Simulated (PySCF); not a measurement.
# C2H4N2OSSi: a tour of settings, part 2 of 2

PySCF 2.14.0. Atoms count from 0. Earlier steps stand in the parts before.

## (6) Spin-spin couplings: PW91/6-31G

Job settings and geometry (Å):

```
{"job": {"kind": "j", "xc": "PW91", "basis": "6-31G", "grid": 3}, "charge": 0, "multiplicity": 1}
Si    -1.911544    -0.516052    -0.679797
O     -0.837074     0.378040     0.201480
C      0.466687     0.208678     0.230620
C      1.373021     0.989330     0.999373
N      2.615941     0.611981     0.846489
S      2.672774    -0.638007    -0.186582
N      1.076713    -0.726276    -0.469420
H     -1.845510    -1.913078    -0.262079
H     -3.112592     0.184797    -0.250618
H     -1.610188    -0.383322    -2.101781
H      1.117197     1.806581     1.646351
```

With the program's defaults for keys left out, this is: PW91/6-31G indirect spin-spin coupling, non-relativistic, gas phase.

Log:

```text
coarse grid: 11112 points
cycle   1  E = -950.6543248680  dE =  1.519e+00  |g| = 7.645e-01  |ddm| = 4.044e+00
cycle   2  E = -950.0506744404  dE =  6.037e-01  |g| = 1.834e+00  |ddm| = 2.967e+00
cycle   3  E = -950.7369092519  dE = -6.862e-01  |g| = 4.143e-01  |ddm| = 2.385e+00
cycle   4  E = -950.7737384779  dE = -3.683e-02  |g| = 1.653e-01  |ddm| = 5.863e-01
cycle   5  E = -950.7771489335  dE = -3.410e-03  |g| = 1.095e-01  |ddm| = 2.588e-01
cycle   6  E = -950.7799934817  dE = -2.845e-03  |g| = 2.761e-02  |ddm| = 1.334e-01
cycle   7  E = -950.7801492436  dE = -1.558e-04  |g| = 1.093e-02  |ddm| = 3.294e-02
cycle   8  E = -950.7801828654  dE = -3.362e-05  |g| = 2.984e-03  |ddm| = 1.841e-02
cycle   9  E = -950.7801856833  dE = -2.818e-06  |g| = 6.912e-04  |ddm| = 5.051e-03
final grid: 147416 points
cycle  10  E = -950.6738705016  dE = -4.461e-06  |g| = 9.898e-03  |ddm| = 2.774e-02
cycle  11  E = -950.6737839810  dE =  8.652e-05  |g| = 2.178e-02  |ddm| = 3.328e-02
cycle  12  E = -950.6738924601  dE = -1.085e-04  |g| = 1.803e-03  |ddm| = 2.364e-02
cycle  13  E = -950.6738930608  dE = -6.007e-07  |g| = 8.428e-04  |ddm| = 2.873e-03
cycle  14  E = -950.6738932619  dE = -2.011e-07  |g| = 2.253e-04  |ddm| = 1.213e-03
cycle  15  E = -950.6738932736  dE = -1.168e-08  |g| = 7.234e-05  |ddm| = 3.209e-04
cycle  16  E = -950.6738932750  dE = -1.416e-09  |g| = 2.415e-05  |ddm| = 1.076e-04
cycle  17  E = -950.6738932751  dE = -1.237e-10  |g| = 4.578e-06  |ddm| = 2.428e-05
converged SCF energy = -950.6738932751

Indirect spin-spin couplings (Hz)
  i      j    bonds     total        FC       PSO       DSO        SD
  0 Si   1 O    1    -28.925   -25.851    -3.711     0.068     0.570
  0 Si   2 C    2      2.417     2.221     0.226     0.023    -0.053
  0 Si   3 C    3     -2.818    -2.531    -0.204     0.054    -0.138
  0 Si   4 N    4     -0.159    -0.146     0.012    -0.023    -0.002
  0 Si   6 N    3      1.681     1.532     0.097     0.013     0.039
  0 Si   7 H    1   -205.053  -205.755     1.516    -0.329    -0.485
  0 Si   8 H    1   -211.859  -212.505     1.375    -0.318    -0.411
  0 Si   9 H    1   -205.123  -205.825     1.517    -0.329    -0.485
  0 Si  10 H    4      0.381     0.397    -0.154     0.213    -0.075
  1 O    2 C    1     10.962     7.556     3.631    -0.226         -
  1 O    3 C    2    -13.338   -13.856     0.533    -0.016         -
  1 O    4 N    3     -0.837    -0.804     0.053    -0.016    -0.069
  1 O    6 N    2      2.248     2.555    -0.901     0.006     0.587
  1 O    7 H    2     -1.626    -1.611    -0.128     0.114         -
  1 O    8 H    2    -18.374   -18.267    -0.080    -0.027         -
  1 O    9 H    2     -1.635    -1.620    -0.129     0.114         -
  1 O   10 H    3      1.185     1.190     0.027    -0.032         -
  2 C    3 C    1     76.686    80.237    -3.941     0.391         -
  2 C    4 N    2      3.379     2.798     0.377    -0.023     0.227
  2 C    5 S    2      2.224     1.513     0.703     0.008         -
  2 C    6 N    1     -1.952    -5.713     4.723    -0.166    -0.796
  2 C    7 H    3     -0.034     0.101    -0.130    -0.005         -
  2 C    8 H    3      6.272     6.679     0.014    -0.420         -
  2 C    9 H    3     -0.044     0.093    -0.130    -0.006         -
  2 C   10 H    2      8.282     8.802    -0.418    -0.102         -
  3 C    4 N    1      2.695    -1.806     5.359    -0.124    -0.735
  3 C    5 S    2     -1.541    -0.726    -0.810    -0.005         -
  3 C    6 N    2      0.497    -0.075     0.380    -0.012     0.205
  3 C    8 H    4     -0.568    -0.413     0.046    -0.201         -
  3 C   10 H    1    195.063   193.696     0.175     1.192         -
  4 N    5 S    1     21.463    16.639     5.063    -0.023    -0.216
  4 N    6 N    2      2.748     5.199    -2.551    -0.002     0.102
  4 N   10 H    2    -14.573   -15.641     0.936     0.118     0.014
  5 S    6 N    1     22.526    18.717     3.943    -0.025    -0.108
  5 S    8 H    5     -0.166    -0.103     0.024    -0.087         -
  5 S   10 H    3      6.808     6.991    -0.014    -0.169         -
  6 N    7 H    4     -0.371    -0.295     0.017    -0.106     0.012
  6 N    8 H    4      0.265     0.103     0.010     0.137     0.016
  6 N    9 H    4     -0.369    -0.293     0.017    -0.106     0.012
  6 N   10 H    3      0.026    -0.354     0.134     0.215     0.030
  7 H    8 H    2      5.991     8.149     0.130    -2.287         -
  7 H    9 H    2      6.351     8.170     0.095    -1.914         -
  7 H   10 H    5     -0.666     0.002     0.298    -0.966         -
  8 H    9 H    2      6.024     8.181     0.130    -2.288         -
  8 H   10 H    5     -0.309     0.037     0.142    -0.488         -
  9 H   10 H    5     -0.668     0.001     0.298    -0.967         -
```

It took 12 s on 1 thread of Arm Neoverse V2, shared host; peak memory 0.49 GiB.

This basis has no tight s functions, so the Fermi-contact terms are rough.

A choice of the couplings up to four bonds, sorted by the number of bonds, with means over like pairs; isotopes 13C, 1H, 15N, 17O, 33S, 29Si:

| pair | bonds | J (Hz) | Fermi contact (Hz) | dihedral (°) |
| --- | --- | --- | --- | --- |
| Si0–H7 | 1 | -207.3 | -208.0 | – |
| C3–H10 | 1 | 195.1 | 193.7 | – |
| C2–C3 | 1 | 76.7 | 80.2 | – |
| Si0–O1 | 1 | -28.9 | -25.9 | – |
| S5–N6 | 1 | 22.5 | 18.7 | – |
| N4–S5 | 1 | 21.5 | 16.6 | – |
| O1–C2 | 1 | 11.0 | 7.6 | – |
| C3–N4 | 1 | 2.7 | -1.8 | – |
| C2–N6 | 1 | -2.0 | -5.7 | – |
| N4–H10 | 2 | -14.6 | -15.6 | – |
| O1–C3 | 2 | -13.3 | -13.9 | – |
| C2–H10 | 2 | 8.3 | 8.8 | – |
| O1–H7 | 2 | -7.2 | -7.2 | – |
| H7–H8 | 2 | 6.1 | 8.2 | – |
| C2–N4 | 2 | 3.4 | 2.8 | – |
| N4–N6 | 2 | 2.7 | 5.2 | – |
| Si0–C2 | 2 | 2.4 | 2.2 | – |
| O1–N6 | 2 | 2.2 | 2.6 | – |
| S5–H10 | 3 | 6.8 | 7.0 | -180 |
| Si0–C3 | 3 | -2.8 | -2.5 | -180 |
| C2–H7 | 3 | 2.1 | 2.3 | – |
| Si0–N6 | 3 | 1.7 | 1.5 | 0 |
| O1–H10 | 3 | 1.2 | 1.2 | 0 |

The spin-dipole term was solved for some atoms only; pairs without it lack that part.

The response was solved for the nuclei of C, H, N, Si alone, so couplings that need other nuclei can be missing.

Quadrupole couplings from the field gradients of the same density:

| atom | isotope | eQq/h (MHz) | η |
| --- | --- | --- | --- |
| S5 | 33S | -40.2 | 0.75 |
| O1 | 17O | -9.418 | 0.16 |
| N4 | 14N | -4.296 | 0.25 |
| N6 | 14N | -3.310 | 0.83 |

Joined with the shifts from before (PBE0/pcSseg-1, unscaled), the couplings predict the line list below for 400 MHz.

¹H NMR δ 8.10 (s, 1H), 5.18 (s, 3H).

## (7) Comparing the runs: NMR shifts

Shifts (ppm) of some atoms, chosen among heavy atoms and hydrogens apart, means over like atoms, with basis size and wall time:

| run | C2 | C3 | H10 | H7 | O1 | N4 | N6 | functions | time |
| --- | --- | --- | --- | --- | --- | --- | --- | --- | --- |
| PBE0/pcSseg-1 | 169.5 | 143.0 | 8.10 | 5.18 | 96.6 | 409.5 | 330.9 | 153 | 17 s |
| PBE0/pcSseg-1 in acetonitrile | 171.1 | 146.3 | 8.35 | 5.17 | 107.8 | 398.7 | 326.2 | 153 | 15 s |
| LDA/pcSseg-1 | 171.9 | 143.9 | 7.93 | 5.58 | 114.9 | 410.4 | 336.5 | 153 | 12 s |

## (8) Summary of results

The summary covers parts 1 to 2.

| quantity | value |
| --- | --- |
| ¹³C shifts against TMS (PBE0/pcSseg-1) | 169.5, 143.0 ppm |
| ¹H shifts against TMS (PBE0/pcSseg-1, means over atoms taken as alike) | 8.10, 5.18 ppm |
| ²⁹Si shifts against TMS (PBE0/pcSseg-1) | -36.0 ppm |
| ¹⁷O shifts against H2O (PBE0/pcSseg-1) | 96.6 ppm |
| ¹⁵N shifts against NH3 (PBE0/pcSseg-1) | 409.5, 330.9 ppm |
| ³³S shifts against CS2 (PBE0/pcSseg-1) | 469 ppm |
| surface potential, least and greatest | -1.37 V and 1.83 V |
| lowest singlet (PBE0/def2-SVPD) | 5.20 eV (239 nm), f = 0.149 |
| lowest triplet | 3.61 eV |
| largest coupling of the table (PW91/6-31G) | ¹J(Si,H) Si0–H7, -207.3 Hz |
| range of the shift of O1 | 96.6 to 114.9 ppm |

What this shows: Single values in the summary come from the first run of each kind that ended normally (PBE0/pcSseg-1; PBE0/def2-SVPD; PW91/6-31G), which need not be the best level. At PBE0/pcSseg-1: The widest tensor belongs to N4: span 632 ppm, with a paramagnetic part of -472 ppm. NICS(1)zz of -29 ppm above the planar ring from C2 marks a diatropic (aromatic) ring current. At PBE0/pcSseg-1, counted by nearest atom on the grid, the HOMO lies on S5 39 %; O1 16 %, the LUMO on N4 29 %; S5 22 %. The lowest singlet, at 5.20 eV, is HOMO→LUMO 0.95 and is bright. The lowest triplet lies 1.58 eV below the lowest singlet (triplets in Tamm-Dancoff, singlets in full TDDFT). In the run at PW91/6-31G, the largest coupling of the table is Si0–H7 (mean over like pairs), -207.3 Hz, of which the Fermi-contact term gives -208.0 Hz. Couplings across rotatable bonds belong to this one conformer; where others are populated, the observed values are averages. Among the atoms with a shift in every run: Across the 3 runs the shift of O1 moves most, between 96.6 (PBE0/pcSseg-1) and 114.9 ppm (LDA/pcSseg-1). Part of that comes from the computed reference. Couplings from bases without tight functions are rough.
